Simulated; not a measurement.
# YGeF5: from a guess to a relaxed structure

The task: take a trial cell of YGeF5 to zero force and stress.

Program: an electronic-structure code. Level of theory: DFT PBE, scalar-relativistic, plane waves, PAW. These are calculated values, not measurements.

1 further run of the same task is left out (it didn't finish).

### Step 1. The structure to begin with

The structure is cubic, space group F-43m (No. 216). Conventional cell: a = 7.442 Å, b = 7.442 Å, c = 7.442 Å, α = 90.00°, β = 90.00°, γ = 90.00°. Y (site symmetry -43m) is surrounded by 12 F at 3.12 Å and 4 Ge at 3.22 Å. Ge (site symmetry -43m) has 4 F at 1.78 Å as nearest neighbours. F (site symmetry 3m) is surrounded by 1 F at 1.44 Å and 1 Ge at 1.78 Å. F (site symmetry -43m) has 4 F at 1.44 Å as nearest neighbours.

Structure file:

```xyz
7
Lattice="0.0000 3.7210 3.7210 3.7210 0.0000 3.7210 3.7210 3.7210 0.0000" Properties=species:S:1:pos:R:3 pbc="T T T"
Y     3.7210    3.7210    3.7210
Ge    1.8605    1.8605    1.8605
F     0.8310    0.8310    0.8310
F     2.8900    2.8900    0.8310
F     2.8900    0.8310    2.8900
F     0.8310    2.8900    2.8900
F     0.0000    0.0000    0.0000
```

A structure generator made this guess: random cell by space group and Wyckoff sites (F-43m, No. 216). The dimensions are guesses.

### Step 2. Probe: one point on a coarse mesh

The input, input.yaml:

```yaml
crystal:
  lattice:
    - [0.0, 3.72101466, 3.72101466]
    - [3.72101466, 0.0, 3.72101466]
    - [3.72101466, 3.72101466, 0.0]
  atoms:
    - { symbol: "Y", position: [0.5, 0.5, 0.5] }
    - { symbol: Ge, position: [0.25, 0.25, 0.25] }
    - { symbol: F, position: [0.11166468, 0.11166468, 0.11166468] }
    - { symbol: F, position: [0.11166468, 0.11166468, 0.66500595] }
    - { symbol: F, position: [0.11166468, 0.66500595, 0.11166468] }
    - { symbol: F, position: [0.66500595, 0.11166468, 0.11166468] }
    - { symbol: F, position: [0.0, 0.0, 0.0] }
basis:
  ecutwfc: 420
kpoints:
  mp_grid: { grid: [4, 4, 4] }
hamiltonian:
  xc: pbe
scf:
  occupations: { method: gaussian, width: 0.1 }
  lower_state_search: "off"
output:
  forces: true
  stress: true
  eigenvalues: true
```

Run with:

```bash
$ dft run input.yaml --threads 1 --pin off --max-ram 2048MiB --backend cpu --events-out ev --progress --plain --runs-dir out
```

Log (excerpt; [...] marks lines left out):

```text
Warning: RAYON_NUM_THREADS=1 ignored (pool sized by the plan → 1); use --threads N
[...]
Pseudopotentials: kind: paw
Pseudopotential: Y, paw, valence charge 11, recommended cutoff 420 eV (normal), Y.paw
Pseudopotential: Ge, paw, valence charge 14, recommended cutoff 420 eV (normal), Ge.paw
Pseudopotential: F, paw, valence charge 7, recommended cutoff 420 eV (normal), F.paw
Functional definition: PBE
[...]
Crystal: 7 atoms, lattice volume = 103.042 Å³
Basis set: ecut = 420 eV, 1989 PW (Γ), exchange–correlation on 72×72×72 points (8 copies of the dense FFT grid, shifted against one another)
Bands: 37, of which v1, the nominal top of the filled ones, is band 30 counted from 1 (29 counted from 0)
Symmetry: 24 space group operations
[...]
Free energy (F): -12161.181672 eV
[...]
E sigma→0 (E₀):  -12161.177245 eV
Entropy (-TS):   -0.008853 eV (-1.265 meV/atom)
Fermi energy:    8.765568 eV
[...]
--- Forces (eV/Å), atoms counted from 1 ---
  atom   1  Y     -0.00000000     0.00000000     0.00000000
  atom   2  Ge     0.00000000    -0.00000000    -0.00000000
  atom   3  F      8.85816567     8.85816567     8.85816567
  atom   4  F     -8.85816567    -8.85816567     8.85816567
  atom   5  F     -8.85816567     8.85816567    -8.85816567
  atom   6  F      8.85816567    -8.85816567    -8.85816567
  atom   7  F      0.00000000    -0.00000000     0.00000000
[...]
--- Stress (GPa, compression-positive) ---
       74.761405      -0.000000      -0.000000
        0.000000      74.761405      -0.000000
        0.000000      -0.000000      74.761405
  P = ⅓ Tr σ = 74.7614 GPa (747.614 kbar)
--- Band table (eV; the first three rows and the last of 8) ---
[...]
```

Wall time 2.2 s (1 thread of Intel Xeon Platinum 8488C (Sapphire Rapids), shared host); peak memory 0.36 GiB.

From the probe: pressure 74.8 GPa, largest force 15.34 eV/Å, gap on this mesh 0.17 eV. A guess like this is first relaxed loosely on the coarse mesh.

(Part 1 of 4 ends here.)
